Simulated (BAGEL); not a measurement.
**GeNH3Cl (SMILES [NH][GeH2][Cl]): UHF/STO-3G (density fitting with qzvpp-jkfit)**

Aim: the vertical ionisation energy of GeNH3Cl at UHF/STO-3G (density fitting with qzvpp-jkfit), from 2 runs. 

The results are computed with BAGEL 1.2.2.

3 further runs of the same task are left out: 1 that didn't finish, 2 set aside as unsound or not needed.

## (1) Starting point

The species is GeNH3Cl (6 atoms), meant as a doublet with charge 0. As SMILES, `[NH][GeH2][Cl]`. The coordinates come from a PBE0-D4/def2-TZVP relaxation. This is one conformer, not always the lowest.

Bond lengths: N1–Ge2 1.850 Å, Ge2–Cl3 2.163 Å, N1–H4 1.025 Å, Ge2–H5 1.532 Å, Ge2–H6 1.533 Å. Angles: N1–Ge2–Cl3 112.3°, N1–Ge2–H5 108.2°, N1–Ge2–H6 108.2°, Cl3–Ge2–H5 107.3°, Cl3–Ge2–H6 107.3°, Ge2–N1–H4 110.5°, H5–Ge2–H6 113.7°.

## (2) A single-point energy at UHF/STO-3G (density fitting with qzvpp-jkfit)

hf.json

```json
{ "bagel" : [

{
  "title" : "molecule",
  "basis" : "sto-3g",
  "df_basis" : "qzvpp-jkfit",
  "angstrom" : true,
  "geometry" : [
    { "atom" : "N", "xyz" : [      -0.523200,      -1.383000,      -0.263000 ] },
    { "atom" : "Ge", "xyz" : [       0.415600,       0.163700,       0.121700 ] },
    { "atom" : "Cl", "xyz" : [      -0.803100,       1.938400,      -0.087900 ] },
    { "atom" : "H", "xyz" : [      -1.489900,      -1.161600,      -0.521200 ] },
    { "atom" : "H", "xyz" : [       1.570300,       0.283500,      -0.878700 ] },
    { "atom" : "H", "xyz" : [       0.872500,       0.095000,       1.582900 ] }
  ]
},

{
  "title" : "uhf",
  "nopen" : 1
},

{
  "title" : "print",
  "file" : "orbitals.molden",
  "orbitals" : true
}

]}
```

The run is started by

```console
$ BAGEL_NUM_THREADS=1 BAGEL hf.json > hf.out
```

Output:

```text
* using 1 threads per process

  ===============================================================
  ===============================================================

  *** Geometry ***

  { "atom" : "N", "xyz" : [     -0.988705,     -2.613491,     -0.496998 ] },
  { "atom" : "Ge", "xyz" : [      0.785370,      0.309348,      0.229980 ] },
  { "atom" : "Cl", "xyz" : [     -1.517639,      3.663045,     -0.166107 ] },
  { "atom" : "H", "xyz" : [     -2.815503,     -2.195106,     -0.984925 ] },
  { "atom" : "H", "xyz" : [      2.967437,      0.535737,     -1.660502 ] },
  { "atom" : "H", "xyz" : [      1.648786,      0.179524,      2.991247 ] },

  Number of auxiliary basis functions:      525

  Since a DF basis is specified, we compute 2- and 3-index integrals:
    o Being stored without compression. Storage requirement is 0.005 GB

  Number of basis functions:       35
  Number of electrons      :       59

    * METHOD: MOLECULE                             0.18

  *** Open-shell HF ***

  === Nuclear Repulsion ===
   260.8012353787

      * DIIS with orbital gradients will be used.

  === UHF iteration (sto-3g) ===
      0      -2561.79306424          0.01893070           0.06
      1      -2561.84991012          0.00451235           0.06
      2      -2561.85422658          0.00131594           0.06
      3      -2561.85476039          0.00037316           0.06
      4      -2561.85490622          0.00004460           0.06
      5      -2561.85494815          0.00001078           0.07
      6      -2561.85496192          0.00000488           0.06
      7      -2561.85496701          0.00000270           0.06
      8      -2561.85496881          0.00000092           0.07
      9      -2561.85496895          0.00000037           0.06
     10      -2561.85496896          0.00000013           0.06
     11      -2561.85496896          0.00000006           0.07
     12      -2561.85496896          0.00000003           0.06
     13      -2561.85496896          0.00000002           0.06
     14      -2561.85496896          0.00000002           0.07
     15      -2561.85496896          0.00000001           0.07
    * SCF iteration converged.

    * S^2 (UHF) is 0.7609

    * Permanent dipole moment:
           (   -0.432766,     0.421592,    -0.089931) a.u.

    * METHOD: UHF                                  1.15

    * METHOD: PRINT                                0.00

  ===============================================================
```

Wall time 1.6 s (1 thread of Arm Neoverse V2, shared host); peak memory 0.083 GiB.

## (3) The singlet cation at the same level

input.json

```json
{ "bagel": [

{
  "title": "molecule",
  "basis": "sto-3g",
  "df_basis": "qzvpp-jkfit",
  "angstrom": true,
  "geometry": [
    { "atom": "N", "xyz": [   -0.523200,   -1.383000,   -0.263000 ] },
    { "atom": "Ge", "xyz": [    0.415600,    0.163700,    0.121700 ] },
    { "atom": "Cl", "xyz": [   -0.803100,    1.938400,   -0.087900 ] },
    { "atom": "H", "xyz": [   -1.489900,   -1.161600,   -0.521200 ] },
    { "atom": "H", "xyz": [    1.570300,    0.283500,   -0.878700 ] },
    { "atom": "H", "xyz": [    0.872500,    0.095000,    1.582900 ] }
  ]
},
{
  "title": "hf",
  "charge": 1
},
{
  "title": "print",
  "file": "orbitals.molden",
  "orbitals": true
}

]}
```

The run is started by

```console
$ BAGEL_NUM_THREADS=1 BAGEL input.json > input.out
```

Output:

```text
* using 1 threads per process

  ===============================================================
  ===============================================================

  *** Geometry ***

  { "atom" : "N", "xyz" : [     -0.988705,     -2.613491,     -0.496998 ] },
  { "atom" : "Ge", "xyz" : [      0.785370,      0.309348,      0.229980 ] },
  { "atom" : "Cl", "xyz" : [     -1.517639,      3.663045,     -0.166107 ] },
  { "atom" : "H", "xyz" : [     -2.815503,     -2.195106,     -0.984925 ] },
  { "atom" : "H", "xyz" : [      2.967437,      0.535737,     -1.660502 ] },
  { "atom" : "H", "xyz" : [      1.648786,      0.179524,      2.991247 ] },

  Number of auxiliary basis functions:      525

  Since a DF basis is specified, we compute 2- and 3-index integrals:
    o Being stored without compression. Storage requirement is 0.005 GB

  Number of basis functions:       35
  Number of electrons      :       59

    * METHOD: MOLECULE                             0.21

  *** RHF ***

  === Nuclear Repulsion ===
   260.8012353787

      * DIIS with orbital gradients will be used.

  === RHF iteration (sto-3g) ===
      0      -2561.41704861          0.01152421           0.04
      1      -2561.50023735          0.00374185           0.03
      2      -2561.50785404          0.00140385           0.04
      3      -2561.50977362          0.00044129           0.03
      4      -2561.50999664          0.00010119           0.04
      5      -2561.51000931          0.00001646           0.04
      6      -2561.51000967          0.00000340           0.04
      7      -2561.51000969          0.00000068           0.03
      8      -2561.51000969          0.00000022           0.03
      9      -2561.51000969          0.00000013           0.03
     10      -2561.51000969          0.00000010           0.03
     11      -2561.51000969          0.00000008           0.03
     12      -2561.51000969          0.00000003           0.03
     13      -2561.51000969          0.00000001           0.03
    * SCF iteration converged.

    * Permanent dipole moment:
           (    0.123788,     2.394644,     0.219489) a.u.

    * METHOD: HF                                   0.62

    * METHOD: PRINT                                0.00

  ===============================================================
```

It took 1.1 s on 1 thread of Arm Neoverse V2, shared host; peak memory 0.083 GiB.

## (4) What came out

At UHF/STO-3G (density fitting with qzvpp-jkfit):

| quantity | value |
| --- | --- |
| doublet GeNH3Cl: total energy | -2561.85497 Eh |
| doublet GeNH3Cl: dipole moment | 1.55 D |
| doublet GeNH3Cl: ⟨S²⟩ | 0.761 |
| singlet cation: total energy | -2561.51001 Eh |
| singlet cation: HOMO energy | -15.84 eV |
| singlet cation: LUMO energy | -6.84 eV |
| singlet cation: HOMO–LUMO gap | 9.00 eV |
| vertical ionisation energy (to the singlet cation) | 9.387 eV |

Removing an electron at fixed nuclei costs 9.39 eV (216 kcal/mol). Only the singlet of the ionised species was computed; a triplet could lie lower. In a minimal basis such a difference can be off by several eV, whatever the method.
